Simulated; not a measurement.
# CF3 (trifluoromethyl radical): UPBE0/STO-3G

Aim: the electronic atomisation energy of CF3 (trifluoromethyl radical) at UPBE0/STO-3G, from 3 runs. 

The results are computed with an electronic-structure code.

31 further runs of the same task are left out: 6 that didn't finish, 25 set aside as unsound or not needed.

### 1 The molecule

CF3: 4 atoms, total charge 0, spin state doublet. SMILES: `F[C](F)F`. The coordinates come from a PBE0-D4/def2-TZVP relaxation.

Bond lengths: F1–C2 1.313 Å, C2–F3 1.313 Å, C2–F4 1.313 Å. Angles: F1–C2–F3 111.4°, F1–C2–F4 111.4°, F3–C2–F4 111.4°.

### 2 A single-point energy at UPBE0/STO-3G

Input file input.yaml:

```yaml
crystal:
  periodic: [false, false, false]
  atoms:
    - {symbol: F, position_ang: [-1.227500, 0.024900, 0.265400]}
    - {symbol: C, position_ang: [-0.039500, -0.059500, -0.286700]}
    - {symbol: F, position_ang: [0.658900, -1.044900, 0.227300]}
    - {symbol: F, position_ang: [0.608100, 1.079500, -0.205900]}
basis:
  gaussian: {orbitals: STO-3G}
magnetization: {spin_polarized: true, initial_magnetization: 1}
hamiltonian: {xc: {name: PBE0}}
accuracy: high
```

Launch:

```bash
$ dft run input.yaml --threads 1 --pin off --max-ram 2610MiB --events-out events.jsonl --progress --plain --runs-dir runs
```

Log:

```text
Warning: RAYON_NUM_THREADS=1 ignored (pool sized by the plan → 1); use --threads N
Functional definition: PBE0
  name "PBE0"
  parameter a = 0.25
  parameter kappa = 0.804
  parameter beta = 0.06672455060314922
  exchange = (1 - a)*pbe_x(kappa = kappa, mu = beta*pi^2/3) + a*exact_x
  correlation = pbe_c(beta = beta)
366 factors; integrals over basis functions are off by at most 4.2e-8 eV
mean field evaluation 1: about -9045.9686 eV, gradient 1.3e1 eV
mean field evaluation 2: about -9046.3082 eV, gradient 1.2e1 eV
mean field evaluation 4: about -9047.0942 eV, gradient 1.2e-1 eV
mean field evaluation 8: about -9047.1184 eV, gradient 2.3e-3 eV
mean field evaluation 16: about -9047.1184 eV, gradient 2.3e-7 eV
mean field -9047.11841354 eV, -332.4754693404 hartree, gradient 2.0e-8 eV, S^2 0.751177; 0 other end points of the search recorded, 0 dependent functions left out
reference -9047.11841412 eV, -332.4754693619 hartree; 17, 16 occupied and 3, 4 virtual orbitals, 366 factors
Total energy: -9047.11841412 eV, -332.4754693619 hartree
```

Wall time 1.7 s (1 thread of Arm Neoverse V2, shared host); peak memory 0.12 GiB.

### 3 The C atom, same level

Input file molecule.yaml:

```yaml
crystal:
  periodic: [false, false, false]
  atoms:
    - symbol: C
      position_ang: [0.000000, 0.000000, 0.000000]
basis:
  gaussian: {orbitals: STO-3G}
accuracy: high
magnetization: {spin_polarized: true, initial_magnetization: 2}
hamiltonian: {xc: pbe0}
```

Launch:

```bash
$ dft run molecule.yaml --threads 1 --pin off --max-ram 2610MiB --events-out events.jsonl --progress --plain --runs-dir runs
```

Log:

```text
Warning: RAYON_NUM_THREADS=1 ignored (pool sized by the plan → 1); use --threads N
[... 7 set-up lines as earlier in the session ...]
15 factors; integrals over basis functions are off by at most 9.8e-10 eV
mean field evaluation 1: about -1015.0788 eV, gradient 4.1e-13 eV
mean field evaluation 2: about -1015.0791 eV, gradient 4.9e-12 eV
mean field -1015.07910690 eV, -37.3034691331 hartree, gradient 0.0e0 eV, S^2 2.000000; 0 other end points of the search recorded, 0 dependent functions left out
reference -1015.07910752 eV, -37.3034691561 hartree; 4, 2 occupied and 1, 3 virtual orbitals, 15 factors
Total energy: -1015.07910752 eV, -37.3034691561 hartree
```

It took 0.14 s on 1 thread of Arm Neoverse V2, shared host.

### 4 The F atom, same level

Input file molecule.yaml:

```yaml
basis:
  gaussian:
    orbitals: STO-3G
crystal:
  periodic: [false, false, false]
  atoms:
    - {symbol: F, position_ang: [0.000000, 0.000000, 0.000000]}
total_charge: 0
magnetization:
  spin_polarized: true
  initial_magnetization: 1
hamiltonian:
  xc: pbe0
accuracy: high
```

Launch:

```bash
$ dft run molecule.yaml --threads 1 --pin off --max-ram 2610MiB --events-out events.jsonl --progress --plain --runs-dir runs
```

Log:

```text
Warning: RAYON_NUM_THREADS=1 ignored (pool sized by the plan → 1); use --threads N
[... 7 set-up lines as earlier in the session ...]
15 factors; integrals over basis functions are off by at most 1.2e-9 eV
mean field evaluation 1: about -2672.2343 eV, gradient 4.0e-13 eV
mean field evaluation 2: about -2672.2350 eV, gradient 4.3e-12 eV
mean field -2672.23498369 eV, -98.2028243448 hartree, gradient 0.0e0 eV, S^2 0.750000; 0 other end points of the search recorded, 0 dependent functions left out
reference -2672.23498392 eV, -98.2028243531 hartree; 5, 4 occupied and 0, 1 virtual orbitals, 15 factors
Total energy: -2672.23498392 eV, -98.2028243531 hartree
```

Wall time 0.14 s (1 thread of Arm Neoverse V2, shared host).

### 5 Outcome

Level: UPBE0/STO-3G.

| quantity | value |
| --- | --- |
| molecule: total energy | -332.47547 Eh |
| molecule: ⟨S²⟩ | 0.751 |
| C atom: total energy | -37.30347 Eh |
| C atom: ⟨S²⟩ | 2.000 |
| F atom: total energy | -98.20282 Eh |
| F atom: ⟨S²⟩ | 0.750 |
| electronic atomisation energy | 15.334 eV |

Taking the molecule apart into free atoms costs 15.33 eV (1480 kJ/mol), before zero-point energy and without spin-orbit coupling. In a minimal basis such a difference can be off by several eV, whatever the method.
